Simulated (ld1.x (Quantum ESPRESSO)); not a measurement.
# A PAW potential for Ag, from input to tests

Aim: build the potential from the settings below, then test how well it stands in for the atom: other configurations, scattering, ghost states and the plane-wave cutoff that it needs.

Method: ld1.x (Quantum ESPRESSO) 7.5, PBE, non-relativistic.

1 further run of the same task is left out (it didn't finish).

### Step 1. The atom and the settings

Typed settings, in words:

```
element                 : silver (Ag, Z = 47)
type                    : PAW
frozen core             : [Ar] 3d10
valence charge          : 19
reference configuration : 4s2 4p6 4d10 5s0 5p1
partial waves           : 4s (bound): rcut 1.25, rcutus 1.30 bohr; 5s (bound, empty): rcut 1.25, rcutus 1.30 bohr; 4p (bound): rcut 1.35, rcutus 1.55 bohr; 5p (bound): rcut 1.35, rcutus 1.55 bohr; 4d (bound): rcut 1.50, rcutus 1.85 bohr; 4d channel at 0.3 Ry: rcut 1.50, rcutus 1.85 bohr; 4f channel at 0.3 Ry: rc 1.55 bohr
local potential         : the f channel
core correction         : Bessel-smoothed model core inside 1.24 bohr
augmentation charge     : BESSEL, radius 1.35 bohr
```

The outer shells as boxes (Hund's rule for the drawing; the calculation is spin-unpolarised):

```
[Ar] core
3d [↑↓][↑↓][↑↓][↑↓][↑↓]
4s [↑↓]
4p [↑↓][↑↓][↑↓]
4d [↑↓][↑↓][↑↓][↑↓][↑↓]
5s [  ]
5p [↑ ][  ][  ]
```

The nodes and maxima of the atom's own shells, from an earlier all-electron run, set the scale for the radii.

All-electron outer shells of the reference configuration (PBE, non-relativistic, ld1.x):

| shell | level (eV) | outermost node (bohr) | outermost maximum (bohr) |
| --- | --- | --- | --- |
| 3p | -548.15 | 0.15 | 0.33 |
| 3d | -365.20 | – | 0.28 |
| 4s | -89.63 | 0.45 | 0.85 |
| 4p | -58.59 | 0.45 | 0.89 |
| 4d | -9.77 | 0.43 | 1.03 |
| 5s | -5.21 | 1.15 | 2.55 |
| 5p | -1.65 | 1.27 | 3.67 |

### Step 2. The generation run

Ag.in

```
 &input
   title='Ag', zed=47., rel=0, dft='PBE', iswitch=3,
   config='[Kr] 4d10 4f-2 5s0 5p1',
   nld=4, rlderiv=2.00, eminld=-9.0, emaxld=5.0, deld=0.04
 /
 &inputp
   pseudotype=3, lpaw=.true., tm=.true., lloc=3,
   nlcc=.true., new_core_ps=.true., rcore=1.24,
   which_augfun='BESSEL', rmatch_augfun=1.35,
   file_pseudopw='Ag.UPF', file_wfcaegen='ae.wfc', file_wfcncgen='nc.wfc', file_beta='beta', file_chi='chi', file_wfcusgen='us.wfc'
 /
7
4S  1  0   2.00   0.00  1.25  1.30  0.0
5S  2  0   0.00   0.00  1.25  1.30  0.0
4P  2  1   6.00   0.00  1.35  1.55  0.0
5P  3  1   1.00   0.00  1.35  1.55  0.0
4D  3  2  10.00   0.00  1.50  1.85  0.0
4D  3  2   0.00   0.30  1.50  1.85  0.0
4F  4  3  -2.00   0.30  1.55  1.55  0.0
 &test
   configts(1)='4s2 4p6 4d10 5s0 5p1'
 /
```

The run is started by

```bash
ld1.x < Ag.in > Ag.out
```

The output, Ag.out (without the banner and most projector matrices):

```text
     Program LD1 v.7.5
     --------------------------- All-electron run ----------------------------

     Ag

     atomic number is 47.00
     dft =PBE   lsd =0 sic =0 latt =0  beta=0.20 tr2=1.0E-14
     Exchange-correlation= PBE
                           (   1   4   3   4   0   0   0)
     mesh =1237 r(mesh) =  99.46963 a.u. xmin = -7.00 dx = 0.01250
     1 Ry =  13.60569312 eV

     n l     nl                  e(Ry)          e(Ha)          e(eV)
     1 0     1S 1( 2.00)     -1802.9410      -901.4705    -24530.2621
     2 0     2S 1( 2.00)      -260.0892      -130.0446     -3538.6942
     2 1     2P 1( 6.00)      -242.0342      -121.0171     -3293.0429
     3 0     3S 1( 2.00)       -47.5637       -23.7819      -647.1372
     3 1     3P 1( 6.00)       -40.2881       -20.1441      -548.1481
     4 0     4S 1( 2.00)        -6.5878        -3.2939       -89.6317
     4 1     4P 1( 6.00)        -4.3064        -2.1532       -58.5917
     3 2     3D 1(10.00)       -26.8420       -13.4210      -365.2037
     4 2     4D 1(10.00)        -0.7180        -0.3590        -9.7686
     5 0     5S 1( 0.00)        -0.3829        -0.1915        -5.2097
     5 1     5P 1( 1.00)        -0.1216        -0.0608        -1.6544

     final scf error:  7.7E-15 reached in  28 iterations

     Etot =  -10398.906443 Ry,   -5199.453221 Ha, -141484.329873 eV

     Ekin =   10394.500547 Ry,    5197.250274 Ha,  141424.384611 eV
     Encl =  -24759.913486 Ry,  -12379.956743 Ha, -336875.784636 eV
     Eh   =    4257.970274 Ry,    2128.985137 Ha,   57932.636881 eV
     Exc  =    -291.463779 Ry,    -145.731889 Ha,   -3965.566729 eV

     normalization and overlap integrals

     s(1S/1S) =  1.000000  <r> =   0.0324  <r2> =    0.0014  r(max) =   0.0215
     s(2S/2S) =  1.000000  <r> =   0.1405  <r2> =    0.0232  r(max) =   0.1194
     s(2P/2P) =  1.000000  <r> =   0.1200  <r2> =    0.0175  r(max) =   0.0930
     s(3S/3S) =  1.000000  <r> =   0.3812  <r2> =    0.1660  r(max) =   0.3455
     s(3P/3P) =  1.000000  <r> =   0.3732  <r2> =    0.1615  r(max) =   0.3328
     s(4S/4S) =  1.000000  <r> =   0.9431  <r2> =    1.0084  r(max) =   0.8499
     s(4P/4P) =  1.000000  <r> =   1.0150  <r2> =    1.1820  r(max) =   0.8935
     s(3D/3D) =  1.000000  <r> =   0.3456  <r2> =    0.1421  r(max) =   0.2759
     s(4D/4D) =  1.000000  <r> =   1.3862  <r2> =    2.3728  r(max) =   1.0252
     s(5S/5S) =  1.000000  <r> =   3.2130  <r2> =   12.0088  r(max) =   2.5532
     s(5P/5P) =  1.000000  <r> =   4.8937  <r2> =   28.6679  r(max) =   3.6688

     ------------------------ End of All-electron run ------------------------

     --------------------- Generating PAW atomic setup --------------------

      Generating local pot.: lloc=3, matching radius rcloc =   1.5500

      Computing core charge for nlcc:

       r > 1.25 : true rho core
      Core charge pseudized with two Bessel functions
      Integrated core pseudo-charge :   0.28
      Wfc-us  4S rcutus= 1.316  Estimated cut-off energy=    30.51 Ry
      Wfc-us  5S rcutus= 1.316  Estimated cut-off energy=    57.27 Ry
      Wfc-us  4P rcutus= 1.568  Estimated cut-off energy=    34.52 Ry
      Wfc-us  5P rcutus= 1.568  Estimated cut-off energy=    63.01 Ry
      Wfc-us  4D rcutus= 1.868  Estimated cut-off energy=    33.62 Ry
      Wfc-us  4D rcutus= 1.868  Estimated cut-off energy=    46.57 Ry

     Required augmentation: BESSEL   radius:    1.350000
     Suggested rho cutoff for augmentation:  53.16 Ry

     Estimated PAW energy = -548.099288 Ryd

     The PAW screened D coefficients
    25.50317     6.97933     0.00000     0.00000     0.00000     0.00000
     6.97933     1.93540     0.00000     0.00000     0.00000     0.00000
     0.00000     0.00000     3.81238     1.75190     0.00000     0.00000
     0.00000     0.00000     1.75190     0.51177     0.00000     0.00000
     0.00000     0.00000     0.00000     0.00000    -0.08777     0.12337
     0.00000     0.00000     0.00000     0.00000     0.12337     0.17256

     The PAW descreened D coefficients (US)
    10.71705     2.79020     0.00000     0.00000     0.00000     0.00000
     2.79020     0.71472     0.00000     0.00000     0.00000     0.00000
     0.00000     0.00000     6.06936     0.25732     0.00000     0.00000
     0.00000     0.00000     0.25732    -0.23337     0.00000     0.00000
     0.00000     0.00000     0.00000     0.00000     7.49998     4.62838
     0.00000     0.00000     0.00000     0.00000     4.62838     2.84420

     ------------------- End of pseudopotential generation -------------------

     [... the all-electron block is printed once more ...]


     Computing logarithmic derivative in   2.00095
     Computing logarithmic derivative in   2.00095
     Computing the partial wave expansion
     R is outside the sphere for l=    0 j= 0.00
     R is outside the sphere for l=    0 j= 0.00
     R is outside the sphere for l=    1 j= 0.00
     R is outside the sphere for l=    1 j= 0.00
     R is outside the sphere for l=    2 j= 0.00
     R is outside the sphere for l=    2 j= 0.00
       no projector for channel:   3

     ---------------------- Testing the pseudopotential ----------------------

     Ag

     atomic number is 47.00   valence charge is 19.00
     dft = SLA  PW   PBX  PBC   lsd =0 sic =0 latt =0  beta=0.20 tr2=1.0E-14
     mesh =1237 r(mesh) =  99.46963 xmin = -7.00 dx = 0.01250

     n l     nl             e AE (Ry)        e PS (Ry)    De AE-PS (Ry)
     1 0     4S   1( 2.00)       -6.58781       -6.58781        0.00000
     2 1     4P   1( 6.00)       -4.30641       -4.30642        0.00000
     3 2     4D   1(10.00)       -0.71798       -0.71798        0.00000
     2 0     5S   1( 0.00)       -0.38291       -0.38291        0.00000
     3 1     5P   1( 1.00)       -0.12160       -0.12160        0.00000

     eps = 2.1E-15  iter = 11

     Etot =  -10398.906443 Ry,   -5199.453221 Ha, -141484.329873 eV
     Etotps =  -548.099288 Ry,    -274.049644 Ha,   -7457.270716 eV

     Ekin =     384.641870 Ry,     192.320935 Ha,    5233.319250 eV
     Encl =    -895.544120 Ry,    -447.772060 Ha,  -12184.498469 eV
     Ehrt =     254.266737 Ry,     127.133369 Ha,    3459.475196 eV
     Ecxc =    -291.463776 Ry,    -145.731888 Ha,   -3965.566692 eV
     (Ecc =      -0.237968 Ry,      -0.118984 Ha,      -3.237725 eV)

     ---------------------- End of pseudopotential test ----------------------
```

Run time: 1.5 s. Hardware: 1 thread, shared host. (Generation and the later configuration tests together.)

All-electron and pseudo partial waves u(r) = r·R(r), from the program's wave files:

| r (bohr) | 5s AE | 5s PS | 4s AE | 4s PS |
| --- | --- | --- | --- | --- |
| 0.093 | -0.1128 | -0.1155 | 0.4364 | 0.3433 |
| 0.185 | 0.0531 | -0.2200 | -0.1954 | 0.6624 |
| 0.278 | 0.1700 | -0.3070 | -0.6643 | 0.9455 |
| 0.370 | 0.1060 | -0.3684 | -0.4579 | 1.1720 |
| 0.463 | -0.0357 | -0.4020 | 0.0567 | 1.3370 |
| 0.555 | -0.1644 | -0.4065 | 0.5599 | 1.4331 |
| 0.648 | -0.2446 | -0.3843 | 0.9287 | 1.4645 |
| 0.740 | -0.2691 | -0.3397 | 1.1337 | 1.4376 |
| 0.833 | -0.2473 | -0.2770 | 1.2048 | 1.3629 |
| 0.925 | -0.1932 | -0.2026 | 1.1800 | 1.2555 |
| 1.018 | -0.1184 | -0.1198 | 1.0959 | 1.1271 |
| 1.110 | -0.0347 | -0.0343 | 0.9828 | 0.9928 |
| 1.203 | 0.0523 | 0.0525 | 0.8578 | 0.8595 |
| 1.295 | 0.1359 | 0.1359 | 0.7358 | 0.7359 |
| 1.388 | 0.2149 | 0.2149 | 0.6212 | 0.6212 |
| 1.480 | 0.2860 | 0.2860 | 0.5198 | 0.5198 |
| 1.573 | 0.3499 | 0.3499 | 0.4303 | 0.4303 |
| 1.665 | 0.4051 | 0.4051 | 0.3545 | 0.3545 |
| 1.758 | 0.4530 | 0.4530 | 0.2899 | 0.2899 |
| 1.850 | 0.4929 | 0.4929 | 0.2365 | 0.2365 |
| 1.943 | 0.5263 | 0.5263 | 0.1918 | 0.1918 |
| 2.035 | 0.5530 | 0.5530 | 0.1554 | 0.1554 |
| 2.128 | 0.5742 | 0.5742 | 0.1254 | 0.1254 |
| 2.220 | 0.5900 | 0.5900 | 0.1011 | 0.1011 |
| 2.313 | 0.6015 | 0.6015 | 0.0812 | 0.0812 |
| 2.405 | 0.6087 | 0.6087 | 0.0652 | 0.0652 |

(Continued in part 2 of 2.)
